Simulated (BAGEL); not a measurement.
# BCNF2 (SMILES N#CB(F)F): a chain of runs

We compute the energy (HF/def2-SV(P)), then the energy (NEVPT2(2,2)/def2-SV(P)), then the energy (CASPT2(2,2)/def2-SV(P)) of BCNF2. 

Program for the calculation: BAGEL 1.2.2.

### Step 1. The molecule

BCNF2: 5 atoms, total charge 0, spin state singlet. SMILES: `N#CB(F)F`. One bond was lengthened or shortened from a relaxed shape.

Bond lengths: N1–C2 1.150 Å, C2–B3 1.312 Å, B3–F4 1.306 Å, B3–F5 1.306 Å. Angles: N1–C2–B3 180.0°, C2–B3–F4 119.9°, C2–B3–F5 119.9°, F4–B3–F5 120.2°.

### Step 2. A single-point energy at HF/def2-SV(P) (density fitting with svp-jkfit) (run 1)

input.json

```json
{ "bagel" : [

{
  "title" : "molecule",
  "basis" : "def2-sv_p_.json",
  "df_basis" : "svp-jkfit",
  "angstrom" : "false",
  "geometry" : [
    { "atom" : "N", "xyz" : [    -1.20073387,     3.00730638,     1.34557382 ] },
    { "atom" : "C", "xyz" : [    -0.45296924,     1.14611512,     0.51088179 ] },
    { "atom" : "B", "xyz" : [     0.40062194,    -0.97774430,    -0.44181797 ] },
    { "atom" : "F", "xyz" : [     2.74237055,    -1.64935296,    -0.04951082 ] },
    { "atom" : "F", "xyz" : [    -1.09358451,    -2.41488101,    -1.77993304 ] }
  ]
},

{
  "title" : "hf"
},

{
  "title" : "print",
  "file" : "orbitals.molden",
  "orbitals" : "true"
}

]}
```

The basis set def2-SV(P) is read from a file made from the Basis Set Exchange's data (not shown).

Launch:

```sh
BAGEL_NUM_THREADS=1 BAGEL input.json > input.out
```

Log:

```text
* using 1 threads per process

  ===============================================================
  ===============================================================

  *** Geometry ***

  { "atom" : "N", "xyz" : [     -1.200734,      3.007306,      1.345574 ] },
  { "atom" : "C", "xyz" : [     -0.452969,      1.146115,      0.510882 ] },
  { "atom" : "B", "xyz" : [      0.400622,     -0.977744,     -0.441818 ] },
  { "atom" : "F", "xyz" : [      2.742371,     -1.649353,     -0.049511 ] },
  { "atom" : "F", "xyz" : [     -1.093585,     -2.414881,     -1.779933 ] },

  Number of auxiliary basis functions:      381

  Since a DF basis is specified, we compute 2- and 3-index integrals:
    o Being stored without compression. Storage requirement is 0.015 GB

  Number of basis functions:       70
  Number of electrons      :       36

    * METHOD: MOLECULE                             0.08

  *** RHF ***

  === Nuclear Repulsion ===
   139.7168601028

      * DIIS with orbital gradients will be used.

  === RHF iteration (def2-sv_p_.json) ===
      0       -315.51833175          0.02210049           0.02
      1       -315.63157298          0.01591261           0.02
      2       -315.69989353          0.00214825           0.02
      3       -315.70121566          0.00136243           0.02
      4       -315.70183186          0.00020080           0.02
      5       -315.70186414          0.00011975           0.02
      6       -315.70188169          0.00006792           0.02
      7       -315.70188999          0.00001891           0.02
      8       -315.70189052          0.00000493           0.02
      9       -315.70189055          0.00000170           0.02
     10       -315.70189055          0.00000052           0.02
     11       -315.70189055          0.00000013           0.02
     12       -315.70189055          0.00000008           0.02
     13       -315.70189055          0.00000003           0.02
     14       -315.70189055          0.00000002           0.02
     15       -315.70189055          0.00000001           0.02
    * SCF iteration converged.

    * Permanent dipole moment:
           (   -0.108864,     0.271095,     0.121609) a.u.

    * METHOD: HF                                   0.36

    * METHOD: PRINT                                0.00

  ===============================================================
```

Run time: 0.72 s. Hardware: 1 thread of Intel Xeon 6975P-C (Granite Rapids), shared host; peak memory 0.079 GiB.

### Step 3. A single-point energy at NEVPT2(2,2)/def2-SV(P) (density fitting with svp-jkfit) (run 2)

job.json

```json
{ "bagel" : [

{
  "title" : "molecule",
  "basis" : "def2-sv_p_.json",
  "df_basis" : "svp-jkfit",
  "geometry" : [
    { "atom" : "N", "xyz" : [ -1.20073387,  3.00730638,  1.34557382 ] },
    { "atom" : "C", "xyz" : [ -0.45296924,  1.14611512,  0.51088179 ] },
    { "atom" : "B", "xyz" : [  0.40062194, -0.97774430, -0.44181797 ] },
    { "atom" : "F", "xyz" : [  2.74237055, -1.64935296, -0.04951082 ] },
    { "atom" : "F", "xyz" : [ -1.09358451, -2.41488101, -1.77993304 ] }
  ]
},
{
  "title" : "hf"
},
{
  "title" : "nevpt2",
  "nstate" : 1,
  "nact" : 2,
  "nclosed" : 17,
  "active" : [9, 33],
  "maxiter" : 200,
  "natocc" : true,
  "ncore" : 5
},
{
  "title" : "print",
  "file" : "orbitals.molden",
  "orbitals" : true
}

]}
```

The basis set def2-SV(P) is read from a file made from the Basis Set Exchange's data (not shown).

Launch:

```sh
BAGEL_NUM_THREADS=1 BAGEL job.json > job.out
```

Log:

```text
* using 1 threads per process

  ===============================================================
  ===============================================================

  *** Geometry ***

  { "atom" : "N", "xyz" : [     -1.200734,      3.007306,      1.345574 ] },
  { "atom" : "C", "xyz" : [     -0.452969,      1.146115,      0.510882 ] },
  { "atom" : "B", "xyz" : [      0.400622,     -0.977744,     -0.441818 ] },
  { "atom" : "F", "xyz" : [      2.742371,     -1.649353,     -0.049511 ] },
  { "atom" : "F", "xyz" : [     -1.093585,     -2.414881,     -1.779933 ] },

  Number of auxiliary basis functions:      381

  Since a DF basis is specified, we compute 2- and 3-index integrals:
    o Being stored without compression. Storage requirement is 0.015 GB

[... 18 lines left out ...]
    * SCF iteration converged.
[... 1 line left out ...]
    * Permanent dipole moment:
[... 28 lines left out ...]
    * Second-order optimization converged. *

     guess   0:   closed 1.                   open ..

  === FCI iteration ===

      0  0      -315.70187030     7.32e-02      0.00
      1  0      -315.70892121     1.07e-04      0.00
      2  0 *    -315.70892124     2.02e-15      0.00

     * ci vector, state   0, <S^2> = 0.0000
       2.     0.9988415099

  === DF-NEVPT2 calculation ===

    * 3-index integral transformation done
    * assembly done

      NEVPT2 correlation energy:   -0.7084777996      0.09

          (+0)     -0.6418131392
          (+0)'    -0.0146568475
          (+1)     -0.0062952949
          (+1)'    -0.0000000000
          (+2)     -0.0001008945
          (-1)     -0.0347533307
          (-1)'     0.0000000000
          (-2)     -0.0108582928

      NEVPT2 total energy:       -316.4173990382

    * METHOD: NEVPT2                               1.20

    * METHOD: PRINT                                0.00

  ===============================================================
```

Run time: 1.9 s. Hardware: 1 thread of Intel Xeon 6975P-C (Granite Rapids), shared host; peak memory 0.14 GiB.

### Step 4. The energy at CASPT2(2,2)/def2-SV(P) (density fitting with svp-jkfit) (run 3)

input.json

```json
{ "bagel": [

{
  "title": "molecule",
  "basis": "def2-sv_p_.json",
  "df_basis": "svp-jkfit",
  "geometry": [
    { "atom": "N", "xyz": [    -1.20073387,     3.00730638,     1.34557382 ] },
    { "atom": "C", "xyz": [    -0.45296924,     1.14611512,     0.51088179 ] },
    { "atom": "B", "xyz": [     0.40062194,    -0.97774430,    -0.44181797 ] },
    { "atom": "F", "xyz": [     2.74237055,    -1.64935296,    -0.04951082 ] },
    { "atom": "F", "xyz": [    -1.09358451,    -2.41488101,    -1.77993304 ] }
  ]
},

{
  "title": "hf"
},

{
  "title": "casscf",
  "nstate": 1,
  "nact": 2,
  "nclosed": 17,
  "active": [9, 33],
  "maxiter": 200,
  "natocc": true
},

{
  "title": "print",
  "file": "orbitals.molden",
  "orbitals": true
},

{
  "title": "smith",
  "method": "caspt2",
  "ms": true,
  "xms": true,
  "sssr": true,
  "shift": 0.2,
  "shift_imag": true,
  "ncore": 5
}

]}
```

The basis set def2-SV(P) is read from a file made from the Basis Set Exchange's data (not shown).

Launch:

```sh
BAGEL_NUM_THREADS=1 BAGEL input.json > input.out
```

Log:

```text
* using 1 threads per process

  ===============================================================
  ===============================================================

  *** Geometry ***

  { "atom" : "N", "xyz" : [     -1.200734,      3.007306,      1.345574 ] },
  { "atom" : "C", "xyz" : [     -0.452969,      1.146115,      0.510882 ] },
  { "atom" : "B", "xyz" : [      0.400622,     -0.977744,     -0.441818 ] },
  { "atom" : "F", "xyz" : [      2.742371,     -1.649353,     -0.049511 ] },
  { "atom" : "F", "xyz" : [     -1.093585,     -2.414881,     -1.779933 ] },

  Number of auxiliary basis functions:      381

  Since a DF basis is specified, we compute 2- and 3-index integrals:
    o Being stored without compression. Storage requirement is 0.015 GB

[... 18 lines left out ...]
    * SCF iteration converged.
[... 1 line left out ...]
    * Permanent dipole moment:
[... 27 lines left out ...]
    * Second-order optimization converged. *
[... 9 lines left out ...]
     * ci vector, state   0, <S^2> = 0.0000
[... 15 lines left out ...]
    * Zeroth order energy : state  0       -1.7029601901
[... 4 lines left out ...]
       #      aibj      arbs      arbi      airj      risj      airs      arst      rist         Etot      error   time
[... 2 lines left out ...]
       0  -0.64107  -0.01323  -0.03534  -0.00761  -0.00015  -0.01274  -0.00000   0.00000   -0.7101342  0.0022309   0.06
       1  -0.64164  -0.01330  -0.03546  -0.00784  -0.00017  -0.01321  -0.00000   0.00000   -0.7116193  0.0003839   0.04
       2  -0.64166  -0.01330  -0.03548  -0.00786  -0.00017  -0.01321  -0.00000  -0.00000   -0.7116737  0.0000600   0.04
       3  -0.64166  -0.01330  -0.03548  -0.00785  -0.00017  -0.01321  -0.00000   0.00000   -0.7116748  0.0000111   0.05
       4  -0.64166  -0.01330  -0.03548  -0.00785  -0.00017  -0.01321  -0.00000  -0.00000   -0.7116748  0.0000026   0.05
       5  -0.64166  -0.01330  -0.03548  -0.00785  -0.00017  -0.01321  -0.00000   0.00000   -0.7116748  0.0000004   0.05

      ------------------------------------------------------------------------------------------------------------------

    * CASPT2 energy : state  0     -316.4235896535
        w/o shift correction       -316.4205960354
        reference weight              0.8330735605

    * METHOD: SMITH                                0.40

  ===============================================================
```

Wall time 2.2 s (1 thread of Intel Xeon 6975P-C (Granite Rapids), shared host); peak memory 0.15 GiB.

### Step 5. Results

| quantity | value |
| --- | --- |
| run 1, HF/def2-SV(P): total energy | -315.70189 Eh |
| run 1, HF/def2-SV(P): dipole moment | 0.80 D |
| run 1, HF/def2-SV(P): HOMO energy | -14.42 eV |
| run 1, HF/def2-SV(P): LUMO energy | 1.34 eV |
| run 1, HF/def2-SV(P): HOMO–LUMO gap | 15.77 eV |
| run 2, NEVPT2(2,2)/def2-SV(P): total energy | -316.41740 Eh |
| run 3, CASPT2(2,2)/def2-SV(P): total energy | -316.42359 Eh |
